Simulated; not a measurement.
# Hf2Be3Cl: what a guessed cell relaxes into, part 3 of 3

The task: take a trial cell of Hf2Be3Cl to zero force and stress.

DFT PBE, scalar-relativistic, plane waves, PAW. The steps go on from the part before.

## 4. Full relaxation

The end of the coarse run is made exact in the group found at a tolerance of 0.06 Å and reduced to its primitive cell.

File input.yaml:

```yaml
crystal:
  lattice:
    - [5.1194692876, 0.0, 0.0]
    - [-2.5597346438, 4.433590457, 0.0]
    - [0.0, 0.0, 4.5539190848]
  atoms:
    - { symbol: Hf, position: [0.3333333333, 0.6666666667, 0.0] }
    - { symbol: Hf, position: [0.6666666667, 0.3333333333, 0.0] }
    - { symbol: Be, position: [0.5, 0.0, 0.5] }
    - { symbol: Be, position: [0.5, 0.5, 0.5] }
    - { symbol: Be, position: [0.0, 0.5, 0.5] }
    - { symbol: Cl, position: [0.0, 0.0, 0.0] }
basis:
  ecutwfc: 420
kpoints:
  mp_grid: { grid: [9, 9, 8] }
hamiltonian:
  xc: pbe
scf:
  occupations: { method: gaussian, width: 0.1 }
output:
  forces: true
  stress: true
  eigenvalues: true
  write_density: true
  write_potential: true
  elf: true
  volumetric_format: npy
relax:
  adjacent_minimum: "off"
  f_tol: 0.01
  max_steps: 80
  cell: { stress_tol: 0.05 }
```

On the command line:

```console
$ dft run input.yaml --threads 1 --pin off --max-ram 2048MiB --backend cpu --events-out ev --progress --plain --runs-dir out
```

Standard output:

```text
Warning: RAYON_NUM_THREADS=1 ignored (pool sized by the plan → 1); use --threads N
Engine: dft, x86_64-unknown-linux-gnu
Pseudopotentials: kind: paw
Pseudopotential: Hf, paw, valence charge 26, recommended cutoff 420 eV (normal), Hf.paw
Pseudopotential: Be, paw, valence charge 2, recommended cutoff 420 eV (normal), Be.paw
Pseudopotential: Cl, paw, valence charge 7, recommended cutoff 420 eV (normal), Cl.paw
Functional definition: PBE
  parameter kappa = 0.804
  parameter beta = 0.06672455060314922
  exchange = pbe_x(kappa = kappa, mu = beta*pi^2/3)
  correlation = pbe_c(beta = beta)
Crystal: 6 atoms, lattice volume = 103.363 Å³
Basis set: ecut = 420 eV, 2049 PW (Γ), exchange–correlation on 72×72×64 points (8 copies of the dense FFT grid, shifted against one another)
Bands: 39, of which v1, the nominal top of the filled ones, is band 33 counted from 1 (32 counted from 0)
Symmetry: 24 space group operations
Space group: P6/mmm (ITA 191), of the structure as read, at distance tolerance 4.7e-5 Å
k-points: 60 of 648
Non-local potential: Hf, projectors of the file, l = 0: 3, l = 1: 2, l = 2: 2, l = 3: 3
Non-local potential: Be, projectors of the file, l = 0: 2, l = 1: 2, l = 2: 1
Non-local potential: Cl, projectors of the file, l = 0: 2, l = 1: 2, l = 2: 2
PAW form: soft (Blöchl's): semilocal exchange-correlation on the pseudo side does not see the compensation charge
PAW one-centre angular grid: Hf, 590 points (default); XC on 64 Gauss nodes
PAW one-centre angular grid: Be, 110 points (default); XC on 64 Gauss nodes
PAW one-centre angular grid: Cl, 110 points (default); XC on 64 Gauss nodes
Initial density: superposition of atomic densities (neutral atoms: chi_scale 0, normalization atom), corrected by the library's trained network
Initial wavefunctions: pseudopotential atomic-orbital guess
Functional: x = pbe(κ = 0.804, μ = 0.2195149727645171), c = pbe(β = 0.06672455060314922)
SCF iter   1: F=—  HF=-32797.824179 eV  |F-HF|=—  |Δ(HF+E_count)|=         —  Δρ=7.32e-3  dr2=1.84e-1  ethr=1.77e-3  ⟨swp⟩=5.8  Hψ=8260  notcnv=0
preconditioner: auto → LDOS  [metal: Δε(μ)=0.005 eV  Ē_g=10.472 eV  σ=0.100 eV  W_gap=0.03  n_scr=26 (ndim 8)  ℏωp=25.6 eV  f_vac=0.020  D(μ)=9.18/eV (n_scr^D=130)  β→1.0]
SCF iter   2: F=—  HF=-32797.794451 eV  |F-HF|=—  |Δ(HF+E_count)|=   2.97e-2  Δρ=3.74e-3  dr2=2.06e-2  ethr=2.84e-4  ⟨swp⟩=1.1  Hψ=2827  notcnv=0  defer=5
SCF iter   3: F=—  HF=-32797.794523 eV  |F-HF|=—  |Δ(HF+E_count)|=   7.27e-5  Δρ=1.79e-3  dr2=7.16e-3  ethr=3.16e-5  ⟨swp⟩=2.0  Hψ=3730  notcnv=0  defer=6
SCF iter   4: F=—  HF=-32797.794211 eV  |F-HF|=—  |Δ(HF+E_count)|=   3.12e-4  Δρ=1.25e-3  dr2=3.15e-3  ethr=1.10e-5  ⟨swp⟩=2.0  Hψ=4213  notcnv=0  defer=6
SCF iter   5: F=—  HF=-32797.792487 eV  |F-HF|=—  |Δ(HF+E_count)|=   1.72e-3  Δρ=3.71e-4  dr2=1.17e-4  ethr=4.85e-6  ⟨swp⟩=2.0  Hψ=4235  notcnv=0  defer=6
SCF iter   6: F=—  HF=-32797.792534 eV  |F-HF|=—  |Δ(HF+E_count)|=   4.65e-5  Δρ=1.21e-4  dr2=9.02e-6  ethr=1.80e-7  ⟨swp⟩=2.0  Hψ=3706  notcnv=0  defer=6
SCF iter   7: F=—  HF=-32797.792580 eV  |F-HF|=—  |Δ(HF+E_count)|=   4.64e-5  Δρ=4.36e-5  dr2=9.49e-7  ethr=1.39e-8  ⟨swp⟩=2.0  Hψ=3740  notcnv=0  defer=6
SCF iter   8: F=—  HF=-32797.792581 eV  |F-HF|=—  |Δ(HF+E_count)|=   1.27e-6  Δρ=1.31e-5  dr2=1.19e-7  ethr=1.46e-9  ⟨swp⟩=2.0  Hψ=4098  notcnv=0  defer=6
SCF iter   9: F=-32797.792581 eV  HF=-32797.792581 eV  |F-HF|=1.06e-9  |Δ(HF+E_count)|=   5.73e-8  Δρ=5.47e-6  dr2=2.45e-8  ethr=1.54e-10  ⟨swp⟩=11.4  Hψ=16048  notcnv=0
SCF 1 converged in 9 iterations: F = -32797.792581 eV  dr2 = 2.45e-8
relax step   1: F+E_penalty+E_count = -32797.79258130 eV  Δ(F+E_penalty+E_count) = +0.000e0 eV  max|allowed force component| = 2.506e-17 eV/Å  Δτ_max = 0.0000 Å  P = -0.292 GPa  Ω = 103.363 Å³  (9 SCF iters, dr2 threshold 1.00e-7 eV, accepted)
Crystal: 6 atoms, lattice volume = 102.589 Å³
Basis set: ecut = 420 eV, 2025 PW (Γ), exchange–correlation on 72×72×64 points (8 copies of the dense FFT grid, shifted against one another)
Initial density: handed on by an earlier stage of this run
Initial wavefunctions: those handed on with the density
iter 1 solved again at ethr=4.64e-6 eV; its pass at ethr=3.10e-3 eV (dr2=3.01e-3 eV) is discarded
SCF iter   1: F=—  HF=-32797.794291 eV  |F-HF|=—  |Δ(HF+E_count)|=         —  Δρ=9.92e-4  dr2=3.00e-3  ethr=4.64e-6  ⟨swp⟩=2.0  Hψ=10262  notcnv=0
preconditioner: auto → LDOS  [metal: Δε(μ)=0.000 eV  Ē_g=10.452 eV  σ=0.100 eV  W_gap=0.00  n_scr=26 (ndim 8)  ℏωp=25.7 eV  f_vac=0.019  D(μ)=9.16/eV (n_scr^D=130)  β→1.0]
SCF iter   2: F=—  HF=-32797.793536 eV  |F-HF|=—  |Δ(HF+E_count)|=   7.56e-4  Δρ=5.12e-4  dr2=3.75e-4  ethr=4.62e-6  ⟨swp⟩=2.0  Hψ=2850  notcnv=0
SCF iter   3: F=—  HF=-32797.793537 eV  |F-HF|=—  |Δ(HF+E_count)|=   6.99e-7  Δρ=1.98e-4  dr2=7.41e-5  ethr=5.78e-7  ⟨swp⟩=2.0  Hψ=3780  notcnv=0
SCF iter   4: F=—  HF=-32797.793526 eV  |F-HF|=—  |Δ(HF+E_count)|=   1.01e-5  Δρ=7.70e-5  dr2=6.53e-6  ethr=1.14e-7  ⟨swp⟩=2.0  Hψ=3797  notcnv=0
SCF iter   5: F=—  HF=-32797.793519 eV  |F-HF|=—  |Δ(HF+E_count)|=   7.52e-6  Δρ=3.97e-5  dr2=8.39e-7  ethr=1.00e-8  ⟨swp⟩=2.3  Hψ=4344  notcnv=0
SCF iter   6: F=-32797.793520 eV  HF=-32797.793520 eV  |F-HF|=1.24e-7  |Δ(HF+E_count)|=   6.44e-7  Δρ=1.33e-5  dr2=7.55e-8  ethr=6.29e-10  ⟨swp⟩=10.3  Hψ=20654  notcnv=0
SCF 2 converged in 6 iterations: F = -32797.793520 eV  dr2 = 7.55e-8
  Residual-converged pass: ⟨swp⟩=1.0  Hψ=2581  notcnv=0  max |occ|·‖R‖ = 7.0e-9 eV (tolerance 1.0e-8 eV)  dr2=7.55e-8  dr2_onsite=2.08e-9  max |Δocc| = 9.3e-12
relax step   2: F+E_penalty+E_count = -32797.79351973 eV  Δ(F+E_penalty+E_count) = -9.384e-4 eV  max|allowed force component| = 5.744e-17 eV/Å  Δτ_max = 0.0000 Å  P = +0.152 GPa  Ω = 102.589 Å³  energy of the carried Pulay correction = +1.205e-4 eV  (6 SCF iters, dr2 threshold 4.09e-7 eV, accepted)
Crystal: 6 atoms, lattice volume = 102.745 Å³
iter 1 solved again at ethr=2.19e-7 eV; its pass at ethr=3.10e-3 eV (dr2=1.42e-4 eV) is discarded
SCF iter   1: F=—  HF=-32797.793647 eV  |F-HF|=—  |Δ(HF+E_count)|=         —  Δρ=2.17e-4  dr2=1.42e-4  ethr=2.19e-7  ⟨swp⟩=2.2  Hψ=10210  notcnv=0
preconditioner: auto → LDOS  [metal: Δε(μ)=0.003 eV  Ē_g=10.454 eV  σ=0.100 eV  W_gap=0.01  n_scr=26 (ndim 8)  ℏωp=25.6 eV  f_vac=0.019  D(μ)=9.16/eV (n_scr^D=130)  β→1.0]
SCF iter   2: F=—  HF=-32797.793661 eV  |F-HF|=—  |Δ(HF+E_count)|=   1.43e-5  Δρ=1.12e-4  dr2=2.13e-5  ethr=2.18e-7  ⟨swp⟩=2.0  Hψ=2833  notcnv=0
SCF iter   3: F=—  HF=-32797.793657 eV  |F-HF|=—  |Δ(HF+E_count)|=   3.36e-6  Δρ=4.92e-5  dr2=5.20e-6  ethr=3.28e-8  ⟨swp⟩=2.0  Hψ=3775  notcnv=0
SCF iter   4: F=—  HF=-32797.793656 eV  |F-HF|=—  |Δ(HF+E_count)|=   1.03e-6  Δρ=1.97e-5  dr2=3.27e-7  ethr=8.00e-9  ⟨swp⟩=2.0  Hψ=3811  notcnv=0
SCF iter   5: F=-32797.793656 eV  HF=-32797.793656 eV  |F-HF|=1.39e-7  |Δ(HF+E_count)|=   4.23e-7  Δρ=1.16e-5  dr2=1.85e-7  ethr=3.48e-10  ⟨swp⟩=10.2  Hψ=20448  notcnv=0
SCF 3 converged in 5 iterations: F = -32797.793656 eV  dr2 = 1.85e-7
relax step   3: F+E_penalty+E_count = -32797.79365583 eV  Δ(F+E_penalty+E_count) = -1.361e-4 eV  max|allowed force component| = 8.095e-17 eV/Å  Δτ_max = 0.0000 Å  P = +0.012 GPa  Ω = 102.745 Å³  energy of the carried Pulay correction = +8.858e-5 eV  (5 SCF iters, dr2 threshold 2.26e-7 eV, accepted)
Initial wavefunctions: pseudopotential atomic-orbital guess (no wavefunctions were taken with the density)
iter 1 solved again at ethr=7.74e-7 eV; its pass at ethr=3.10e-3 eV (dr2=5.03e-4 eV) is discarded
SCF iter   1: F=—  HF=-32797.793522 eV  |F-HF|=—  |Δ(HF+E_count)|=         —  Δρ=1.29e-5  dr2=2.14e-7  ethr=7.74e-7  ⟨swp⟩=3.0  Hψ=13535  notcnv=0
eigensolver tolerance schedule: the retry pair's looser diagonalisation over-reported the residual by 2351.20 of it (diagonalisation noise at 1.42 of the residual, at the tolerance the schedule requests for it); recorded, not acted on — ethr = c·dr2/N_el stays at c = 1.0e-1
preconditioner: auto → LDOS  [metal: Δε(μ)=0.002 eV  Ē_g=10.453 eV  σ=0.100 eV  W_gap=0.01  n_scr=26 (ndim 8)  ℏωp=25.6 eV  f_vac=0.019  D(μ)=9.17/eV (n_scr^D=130)  β→1.0]
SCF iter   2: F=—  HF=-32797.793573 eV  |F-HF|=—  |Δ(HF+E_count)|=   5.13e-5  Δρ=1.18e-5  dr2=9.02e-8  ethr=3.29e-10  ⟨swp⟩=3.3  Hψ=5757  notcnv=0
SCF iter   3: F=—  HF=-32797.793573 eV  |F-HF|=—  |Δ(HF+E_count)|=   1.91e-7  Δρ=4.66e-6  dr2=2.63e-8  ethr=1.39e-10  ⟨swp⟩=3.0  Hψ=4839  notcnv=0
SCF iter   4: F=—  HF=-32797.793573 eV  |F-HF|=—  |Δ(HF+E_count)|=   3.21e-9  Δρ=1.74e-6  dr2=2.80e-9  ethr=4.05e-11  ⟨swp⟩=2.0  Hψ=4084  notcnv=0
SCF iter   5: F=—  HF=-32797.793573 eV  |F-HF|=—  |Δ(HF+E_count)|=  8.73e-10  Δρ=5.66e-7  dr2=3.01e-10  ethr=4.31e-12  ⟨swp⟩=2.0  Hψ=2627  notcnv=0
SCF iter   6: F=-32797.793573 eV  HF=-32797.793573 eV  |F-HF|=0.00e0  |Δ(HF+E_count)|=  8.73e-11  Δρ=1.63e-7  dr2=1.47e-11  ethr=1.00e-12  ⟨swp⟩=6.4  Hψ=12372  notcnv=0
SCF 4 converged in 6 iterations: F = -32797.793573 eV  dr2 = 1.47e-11
relax step   4: F+E_penalty+E_count = -32797.79357328 eV  Δ(F+E_penalty+E_count) = +8.255e-5 eV  max|allowed force component| = 8.327e-17 eV/Å  Δτ_max = 0.0000 Å  P = +0.012 GPa  Ω = 102.745 Å³  stress off target by 3.61e-2 GPa  SCF on the basis re-selected at this cell (its energy is not comparable with the rows above)  (6 SCF iters)
basis re-selected at this cell: Δ(F+E_penalty+E_count) = +8.255e-5 eV, ΔP = -0.001 GPa vs the last step (what re-selecting the basis moved, of the pressure what is left beyond the Pulay correction that the steps carried, after the strain that the cell walked since its last selection, with what the two solves' SCF thresholds leave and, on support functions, any second-order correction that the steps lacked; it is no measure of the basis error at this ecutwfc). This SCF's stress stands 3.61e-2 GPa from its target on what of the cell is left free (relax.cell.stress_tol is 5.00e-2 GPa) and its largest allowed force component is 8.33e-17 eV/Å (relax.f_tol is 1.00e-2 eV/Å): within both
SCF converged after 6 iterations
Free energy (F): -32797.793573 eV
Harris-Foulkes:  -32797.793573 eV  (|F-HF|=0.00e0)
Internal energy: -32797.747738 eV  (E = F + TS)
E sigma→0 (E₀):  -32797.770656 eV
Entropy (-TS):   -0.045835 eV (-7.639 meV/atom)
Fermi energy:    11.061743 eV
--- Per-component energies (eV) ---
  E_band       = -298.590151
  E_kinetic    = 1063.552361
  E_local      = -14667.756003  (includes V_loc(G=0)·N_el)
  E_nonlocal   = -2444.735491
  E_hartree    = 6809.286701
  E_xc         = -762.013283
  E_vxc        = -710.937313  (∫ρ·V_xc dr)
  E_paw        = -14693.443927  (= ΣΔE_a)
  E_vpaw       = 2842.713051  (= ΣTr[D̂ρ^β])
  E_aug_tail   = 0.000088  (compensation charges beyond the density's cutoff)
  E_ewald      = -8102.638185
  E_smearing   = -0.045835  (= −TS)
  E_closure    = 0.000000  (closes the sum)
  Σ components = -32797.793573   (vs F -32797.793573, Δ=0.00e0)
--- Forces (eV/Å), atoms counted from 1 ---
  atom   1  Hf    -0.00000000     0.00000000     0.00000000
  atom   2  Hf    -0.00000000    -0.00000000    -0.00000000
  atom   3  Be     0.00000000     0.00000000     0.00000000
  atom   4  Be     0.00000000    -0.00000000     0.00000000
  atom   5  Be     0.00000000     0.00000000     0.00000000
  atom   6  Cl     0.00000000     0.00000000     0.00000000
  max |Σ_I F_I| component: 1.39e-17 eV/Å
--- Stress (GPa, compression-positive) ---
       -0.000217       0.000000      -0.000000
       -0.000000      -0.000217       0.000000
        0.000000       0.000000       0.036051
  P = ⅓ Tr σ = 0.0119 GPa (0.119 kbar)
--- Band table (eV; the first three rows and the last of 60) ---
  k-point 0: bands = ["-50.4259", "-50.3478", "-19.3870", "-19.3870", "-19.1319", "-18.9802", "-18.8392", "-18.8392", "-5.5024", "-0.4078", "-0.4041", "-0.3912", "-0.3862", "-0.3862", "-0.3651", "-0.3651", "-0.3600", "-0.3600", "-0.3574", "-0.3496", "-0.3496", "-0.3268", "-0.3262", "4.7442", "5.3315", "5.3315", "6.7195", "8.1016", "10.3395", "10.4755", "10.4755", "10.9657", "10.9657", "11.9774", "12.6034", "12.6034", "13.8557", "13.8557", "14.5312"]
  k-point 1: bands = ["-50.4259", "-50.3478", "-19.3870", "-19.3870", "-19.1333", "-18.9817", "-18.8391", "-18.8391", "-5.4978", "-0.4078", "-0.4041", "-0.3916", "-0.3860", "-0.3860", "-0.3651", "-0.3651", "-0.3598", "-0.3598", "-0.3581", "-0.3497", "-0.3497", "-0.3268", "-0.3262", "4.8092", "5.3510", "5.3510", "6.7265", "8.2734", "10.1289", "10.2799", "10.2799", "11.1243", "11.1243", "11.9042", "12.1037", "12.1037", "14.3906", "14.3906", "14.7021"]
  k-point 2: bands = ["-50.4259", "-50.3478", "-19.3870", "-19.3870", "-19.1364", "-18.9854", "-18.8388", "-18.8388", "-5.4866", "-0.4077", "-0.4040", "-0.3924", "-0.3856", "-0.3856", "-0.3650", "-0.3650", "-0.3596", "-0.3592", "-0.3592", "-0.3500", "-0.3500", "-0.3268", "-0.3262", "4.9558", "5.3998", "5.3998", "6.8159", "8.7594", "9.5423", "9.9926", "9.9926", "11.3215", "11.3215", "11.4246", "11.4246", "11.7992", "15.0340", "15.0340", "15.1613"]
  k-point 59: bands = ["-50.3869", "-50.3869", "-19.4633", "-19.1178", "-19.1178", "-19.0660", "-19.0660", "-18.7619", "-5.3533", "-0.3864", "-0.3863", "-0.3863", "-0.3842", "-0.3842", "-0.3783", "-0.3710", "-0.3710", "-0.3538", "-0.3538", "-0.3527", "-0.3499", "-0.3499", "-0.3360", "5.2551", "5.2551", "5.7090", "7.2565", "7.2565", "9.5335", "9.5335", "9.7670", "10.6955", "11.6390", "11.6390", "12.2605", "12.2605", "13.7085", "14.3508", "14.5620"]
--- Relaxed structure (3 steps of the walk, 3 accepted, 1 SCFs on fresh bases) ---
  F+E_penalty+E_count = -32797.79357328 eV   max|allowed force component| = 8.327e-17 eV/Å   (the final SCF, on the basis selected at the relaxed cell)
  cell:  # Å, volume = 102.7453 Å³
    - [5.099811687280048, -7.0030769396044295e-34, -3.1513846228219933e-34]
    - [-2.549905843640024, 4.416566475701303, 1.5756923114109966e-34]
    - [-2.8032496673245256e-34, 0.0, 4.561659958672924]
  atoms:
    - { symbol: Hf, position: [0.33333333333333326, 0.6666666666666666, 0.0] }
    - { symbol: Hf, position: [0.6666666666666667, 0.33333333333333326, 0.0] }
    - { symbol: Be, position: [0.5, -1.8929369558094135e-35, 0.5] }
    - { symbol: Be, position: [0.5, 0.5, 0.5] }
    - { symbol: Be, position: [2.7483854691305487e-35, 0.5, 0.5] }
    - { symbol: Cl, position: [-6.085106028645357e-35, 2.4962634755893063e-35, 0.0] }
```

Wall time 33 s (1 thread of Intel Xeon 6975P-C (Granite Rapids), shared host); peak memory 0.56 GiB.

Step by step:

| step | energy from step 1 (eV/cell) | largest force component (eV/Å) | pressure (GPa) | volume (Å³) |
| --- | --- | --- | --- | --- |
| 1 | 0.0000 | 0.0000 | -0.29 | 103.36 |
| 2 | -0.0009 | 0.0000 | 0.15 | 102.59 |
| 3 | -0.0011 | 0.0000 | 0.01 | 102.75 |
| 4 | -0.0010 | 0.0000 | 0.01 | 102.75 |

Step 1 is the start. Step 4 repeats the geometry before it on a plane-wave basis chosen anew for that cell, so its energy need not be comparable with the rows above.

|  | before | after | change |
| --- | --- | --- | --- |
| a (Å) | 5.119 | 5.100 | -0.4 % |
| b (Å) | 5.119 | 5.100 | -0.4 % |
| c (Å) | 4.554 | 4.562 | +0.2 % |
| volume (Å³/atom) | 17.23 | 17.12 | -0.6 % |
| shortest distance (Å) | 2.560 | 2.550 | -0.4 % |
| space group (0.01 Å) | P6/mmm | P6/mmm | same |

The run keeps the 24 symmetry operations of the start, so it could not have lowered the symmetry.

Density in a lattice plane of the grid's cell (edges 5.10 and 5.10 Å, at 0.000 of the third edge), which holds Hf and Cl.

Ten even steps from ' ' (-0.24 e/Å³) to '@' (32.82 e/Å³):
```
                                                
                                                
                                                
                ..::::..                        
            ..--++++==::..                      
          ..--**@@%%++::                        
          ::++%%@@##==..                        
        ..::++##**==..                          
        ..::----::..                            
            ..                      ..          
                              ..::----::..      
                            ..==**##++::..      
                          ..==##@@%%++::        
                          ::++%%@@**--..        
                        ..::==++++--..          
                          ..::::..              
                                                
                                                
                                                
                                                
```
Columns run along the first of these edges and rows up along the second, over one cell in 24 and 20 even steps from the bottom left corner. Atoms in the plane (fractional): Hf at (0.33, 0.67), Hf at (0.67, 0.33), Cl at (1.00, 0.00).

ELF in the same plane.

Ten even steps from '0' (0.08) to '9' (0.84):
```
479985211111111113689974
899852000122110013799988
998510013455420003799999
864100368888730003689999
421014799999840012466766
110037999999720011222222
110258999998411111000001
211369999974112110000001
321368999741122112332111
321257875212321257875212
311123321122114799986312
210000001121147999996311
110000011111489999985201
122222211002799999973001
466766421004899999741012
899998630003788886300146
999999730002455431001589
888999731001122100025899
447998631111111111258997
148997421223332212479984
```
Columns run along the first of these edges and rows up along the second, over one cell in 24 and 20 even steps from the bottom left corner. Atoms in the plane (fractional): Hf at (0.33, 0.67), Hf at (0.67, 0.33), Cl at (1.00, 0.00).

Both are smooth fields of the valence electrons: close to the nuclei they are not physical.

Maxima of ELF outside the ion cores: 0.90 in the shell around Cl, 0.8 Å from Cl; 0.88 beside Be, off the lines to its neighbours, 1.1 Å from Be.

## 5. Outcome

What follows sums up all 3 parts. Changes of volume or cell count from the first structure of part 1.

```
                                                              quantity                                                                       value
                                symmetry at the end (tolerance 0.05 Å)                                                space group P6/mmm (No. 191)
                                                     conventional cell  a = 5.100 Å, b = 5.100 Å, c = 4.562 Å, α = 90.00°, β = 90.00°, γ = 120.00°
                                                                volume                                                               17.12 Å³/atom
energy over the elements (uncorrected; H, N, O, F and Cl as molecules)                                                               +0.45 eV/atom
                                                       gap on the mesh                                                                none (metal)
```

The space group P6/mmm (No. 191) is kept, and the volume per atom grows by 18.8 % from the first guess. The formation energy is positive, so the separate elements lie lower. No finished test with a distortion of lower symmetry is shown, so the end may be a saddle point. Spin-orbit coupling is left out for Hf. Spin polarisation is off in the runs that give these values; a magnetic solution could lie lower.
